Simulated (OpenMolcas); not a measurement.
# SeO2 (selenium dioxide), step by step

Wanted: a series of 8 runs (HF/def2-TZVPP, CASSCF(18,12)/def2-TZVPP, CASPT2(18,12)/def2-TZVPP, CASPT2[IPEA 0](18,12)/def2-TZVPP, SC-NEVPT2(18,12)/def2-TZVPP, PC-NEVPT2(18,12)/def2-TZVPP, MC-PDFT[tPBE](18,12)/def2-TZVPP, MC-PDFT[ftPBE](18,12)/def2-TZVPP) of SeO2 (selenium dioxide). 

The results are computed with OpenMolcas 26.06.

## Step 1: Starting point

SeO2: 3 atoms, total charge 0, spin state singlet. SMILES: `O=[Se]=O`. The coordinates come from a PBE0-D4/def2-TZVP relaxation.

Bond lengths: O1–Se2 1.599 Å, Se2–O3 1.599 Å. Angles: O1–Se2–O3 113.8°.

## Step 2: A single-point energy at HF/def2-TZVPP (run 1)

The input, step1.input:

```
&GATEWAY
 BasLib=$CurrDir
 Coord
 3
 angstrom
 O        0.450000      -1.291360       0.094840
 Se      -0.515880      -0.067700      -0.261270
 O        0.065880       1.359070       0.166440
 Basis=def2-TZVPP
 Group=NoSym

&SEWARD

&SCF
 PrOrbitals=1 2
```

The basis set def2-TZVPP is read from a file made from the Basis Set Exchange's data (not shown).

The run is started by

```console
$ export MOLCAS_MEM=1860
$ pymolcas step1.input > step1.log
```

Log, shortened:

```text
--- Start Module: gateway ---
[...]
--- Stop Module: gateway /rc=_RC_ALL_IS_WELL_ ---
--- Start Module: seward ---
[...]
      Basis functions          110
--- Stop Module: seward /rc=_RC_ALL_IS_WELL_ ---
[...]
--- Start Module: scf ---
[...]
       Convergence after  12 Iterations
[...]
::    Total SCF energy                              -2549.5300642390
[...]
      Total spin, S                                     0.0000000000
[...]
      Total electronic charge=   50.000000
      Total            charge=   -0.000000
[...]
      Dipole Moment (debye):
      Origin of the operator (angstrom)=   -0.2947   -0.0387   -0.1492
                   X= -3.0106E+00               Y= -3.9506E-01               Z= -1.5248E+00           Total=  3.3978E+00
      Quadrupole Moment (debye*angstrom):
[...]
--- Stop Module: scf /rc=_RC_ALL_IS_WELL_ ---
[...]
```

Wall time 11 s (1 thread of Arm Neoverse V2, shared host); peak memory 0.65 GiB.

## Step 3: The energy at CASSCF(18,12)/def2-TZVPP (run 2)

The input, step2.inp:

```
* O2Se CASSCF
&GATEWAY
BASLIB=$CurrDir
COORD
3
angstrom
O        0.450000      -1.291360       0.094840
Se      -0.515880      -0.067700      -0.261270
O        0.065880       1.359070       0.166440
BASIS=def2-TZVPP
GROUP=NoSym
&SEWARD
&RASSCF
FILEORB=$CurrDir/step1.ScfOrb
SPIN=1
NACTEL=18 0 0
INACTIVE=16
RAS2=12
ORBLISTING=Nothing
```

The basis set def2-TZVPP is read from a file made from the Basis Set Exchange's data (not shown).

The run is started by

```console
$ export MOLCAS_MEM=1860
$ pymolcas step2.inp > step2.log
```

Log, shortened:

```text
--- Start Module: gateway ---
[...]
--- Stop Module: gateway /rc=_RC_ALL_IS_WELL_ ---
--- Start Module: seward ---
[...]
      Basis functions          110
--- Stop Module: seward /rc=_RC_ALL_IS_WELL_ ---
[...]
--- Start Module: rasscf ---
[...]
      Number of active orbitals                 12
[...]
      Spin quantum number                      0.0
[...]
      Active orbitals                           12
[...]
      Number of CSFs                         15730
[...]
      Number of root(s) required                 1
[...]
      Convergence after 11 iterations
[...]
      printout of CI-coefficients larger than  0.05 for root  1
      energy=   -2549.682755
      conf/sym  111111111111     Coeff  Weight
             1  222222222000   0.94243 0.88818
             8  222222202200  -0.16473 0.02714
            15  2222222udud0   0.06756 0.00456
            20  2222222uudd0  -0.08557 0.00732
            58  222222ud2u0d  -0.08521 0.00726
            62  222222uu2d0d  -0.10223 0.01045
[...]
      Natural orbitals and occupation numbers for root  1
      sym 1:   1.999001   1.998894   1.995796   1.985899   1.985786   1.970003   1.957983   1.903104   1.965954   0.130241
               0.048137   0.059201
[...]
::    RASSCF root number  1 Total energy:  -2549.68275476
[...]
      Total electronic charge=   50.000000
      Total            charge=   -0.000000
[...]
      Dipole Moment (debye):
      Origin of the operator (angstrom)=   -0.2947   -0.0387   -0.1492
                   X= -2.2821E+00               Y= -2.9949E-01               Z= -1.1558E+00           Total=  2.5756E+00
      Quadrupole Moment (debye*angstrom):
[...]
--- Stop Module: rasscf /rc=_RC_ALL_IS_WELL_ ---
[...]
```

It took 25 s on 1 thread of Arm Neoverse V2, shared host; peak memory 0.65 GiB.

Run 3 isn't shown in full; the table further down has it.

## Step 4: A single-point energy at CASPT2[IPEA 0](18,12)/def2-TZVPP (run 4)

The input, step4.inp:

```
&GATEWAY
BASLIB = $CurrDir
COORD
3
angstrom
O        0.450000      -1.291360       0.094840
Se      -0.515880      -0.067700      -0.261270
O        0.065880       1.359070       0.166440
BASIS = def2-TZVPP
GROUP = NoSym
&SEWARD
&RASSCF
FILEORB = $CurrDir/step2.RasOrb
SPIN = 1
NACTEL = 18 0 0
INACTIVE = 16
RAS2 = 12
ORBLISTING = Nothing
&CASPT2
IPEA = 0
IMAGINARY = 0.1
FROZEN = 11
```

The basis set def2-TZVPP is read from a file made from the Basis Set Exchange's data (not shown).

The run is started by

```console
$ export MOLCAS_MEM=1860
$ pymolcas step4.inp > step4.log
```

Log, shortened:

```text
--- Start Module: gateway ---
[...]
--- Stop Module: gateway /rc=_RC_ALL_IS_WELL_ ---
[...]
      Basis functions          110
[...]
--- Start Module: rasscf ---
[...]
      Number of active orbitals                 12
[...]
      Spin quantum number                      0.0
[...]
      Active orbitals                           12
[...]
      Number of CSFs                         15730
[...]
      Number of root(s) required                 1
[...]
      Convergence after  7 iterations
[...]
      printout of CI-coefficients larger than  0.05 for root  1
      energy=   -2549.682755
      conf/sym  111111111111     Coeff  Weight
             1  222222222000   0.94243 0.88818
             8  222222202200  -0.16473 0.02714
            15  2222222udud0   0.06756 0.00456
            20  2222222uudd0  -0.08556 0.00732
            58  222222ud2u0d  -0.08521 0.00726
            62  222222uu2d0d  -0.10222 0.01045
[...]
      Natural orbitals and occupation numbers for root  1
      sym 1:   1.999001   1.998894   1.995796   1.985901   1.985788   1.970004   1.957985   1.903103   1.965953   0.130240
               0.048136   0.059198
[...]
::    RASSCF root number  1 Total energy:  -2549.68275476
[...]
      Total electronic charge=   50.000000
      Total            charge=   -0.000000
[...]
      Dipole Moment (debye):
      Origin of the operator (angstrom)=   -0.2947   -0.0387   -0.1492
                   X= -2.2821E+00               Y= -2.9948E-01               Z= -1.1558E+00           Total=  2.5756E+00
      Quadrupole Moment (debye*angstrom):
[...]
--- Stop Module: rasscf /rc=_RC_ALL_IS_WELL_ ---
[...]
--- Start Module: caspt2 ---
[...]
 ###    WARNING: User changed nr of frozen orbitals.                         ###
 ###############################################################################
[...]
      E2 (Variational):          -0.6156045975
      Total energy:           -2550.2983593539
[...]
      Reference weight:           0.87245
[...]
::    CASPT2 Root  1     Total energy:  -2550.29835935
[...]
--- Stop Module: caspt2 /rc=_RC_ALL_IS_WELL_ ---
[...]
```

It took 57 s on 1 thread of Arm Neoverse V2, shared host; peak memory 0.65 GiB.

Runs 5 to 7 aren't shown in full; the table further down has their settings and results.

## Step 5: A single-point energy at MC-PDFT[ftPBE](18,12)/def2-TZVPP (run 8)

The input, step8.input:

```
* O2Se MC-PDFT

&GATEWAY
  BASLIB=$CurrDir
  COORD
  3
  angstrom
  O        0.450000      -1.291360       0.094840
  Se      -0.515880      -0.067700      -0.261270
  O        0.065880       1.359070       0.166440
  BASIS=def2-TZVPP
  GROUP=NoSym

&SEWARD

&RASSCF
  FILEORB=$CurrDir/step2.RasOrb
  SPIN=1
  NACTEL=18 0 0
  INACTIVE=16
  RAS2=12
  ORBLISTING=Nothing

&MCPDFT
  KSDFT=FT:PBE
```

The basis set def2-TZVPP is read from a file made from the Basis Set Exchange's data (not shown).

The run is started by

```console
$ export MOLCAS_MEM=1860
$ pymolcas step8.input > step8.log
```

Log, shortened:

```text
--- Start Module: gateway ---
[...]
--- Stop Module: gateway /rc=_RC_ALL_IS_WELL_ ---
[...]
      Basis functions          110
[...]
--- Start Module: rasscf ---
[...]
      Number of active orbitals                 12
[...]
      Spin quantum number                      0.0
[...]
      Active orbitals                           12
[...]
      Number of CSFs                         15730
[...]
      Number of root(s) required                 1
[...]
      Convergence after  7 iterations
[...]
      printout of CI-coefficients larger than  0.05 for root  1
      energy=   -2549.682755
      conf/sym  111111111111     Coeff  Weight
             1  222222222000   0.94243 0.88818
             8  222222202200  -0.16473 0.02714
            15  2222222udud0   0.06756 0.00456
            20  2222222uudd0  -0.08556 0.00732
            58  222222ud2u0d  -0.08521 0.00726
            62  222222uu2d0d  -0.10222 0.01045
[...]
      Natural orbitals and occupation numbers for root  1
      sym 1:   1.999001   1.998894   1.995796   1.985901   1.985788   1.970004   1.957985   1.903103   1.965953   0.130240
               0.048136   0.059198
[...]
::    RASSCF root number  1 Total energy:  -2549.68275476
[...]
      Total electronic charge=   50.000000
      Total            charge=   -0.000000
[...]
      Dipole Moment (debye):
      Origin of the operator (angstrom)=   -0.2947   -0.0387   -0.1492
                   X= -2.2821E+00               Y= -2.9948E-01               Z= -1.1558E+00           Total=  2.5756E+00
      Quadrupole Moment (debye*angstrom):
[...]
--- Stop Module: rasscf /rc=_RC_ALL_IS_WELL_ ---
[...]
--- Start Module: mcpdft ---
[...]
 ###    WARNING: Deprecation warning: KSDF should be replaced                ###
 ###    with FUNC keyword                                                    ###
 ###############################################################################
[...]
::    MCPDFT root number  1 Total energy:  -2551.77719271
--- Stop Module: mcpdft /rc=_RC_ALL_IS_WELL_ ---
[...]
```

Run time: 20 s. Hardware: 1 thread of Arm Neoverse V2, shared host; peak memory 0.65 GiB.

## Step 6: The series

```
run                             level   active rule  inactive   energy (Eh)  dipole moment (D) of the reference  wall time
  1                     HF/def2-TZVPP             –         –  -2549.530064                                3.40       11 s
  2          CASSCF(18,12)/def2-TZVPP  full valence        16  -2549.682755                                2.58       25 s
  3          CASPT2(18,12)/def2-TZVPP  full valence        16  -2550.294676                                2.58       58 s
  4  CASPT2[IPEA 0](18,12)/def2-TZVPP  full valence        16  -2550.298359                                2.58       57 s
  5       SC-NEVPT2(18,12)/def2-TZVPP  full valence        16  -2550.248198                                2.58       72 s
  6       PC-NEVPT2(18,12)/def2-TZVPP  full valence        16  -2550.261329                                2.58       72 s
  7   MC-PDFT[tPBE](18,12)/def2-TZVPP  full valence        16  -2551.444158                                2.58       20 s
  8  MC-PDFT[ftPBE](18,12)/def2-TZVPP  full valence        16  -2551.777193                                2.58       20 s
```

## Step 7: What came out

| quantity | value |
| --- | --- |
| run 8, MC-PDFT[ftPBE](18,12)/def2-TZVPP: total energy | -2551.77719 Eh |
| run 8, MC-PDFT[ftPBE](18,12)/def2-TZVPP: dipole moment (CASSCF density) | 2.58 D |

Below the HF energy at the same shape and in the same basis (def2-TZVPP): CASSCF(18,12) -152.7 mEh; CASPT2(18,12) -764.6 mEh; CASPT2[IPEA 0](18,12) -768.3 mEh; SC-NEVPT2(18,12) -718.1 mEh; PC-NEVPT2(18,12) -731.3 mEh. Active-space methods hold only the correlation inside their space unless a perturbation or CI step follows. All runs together took 5.6 min, the longest 72 s.
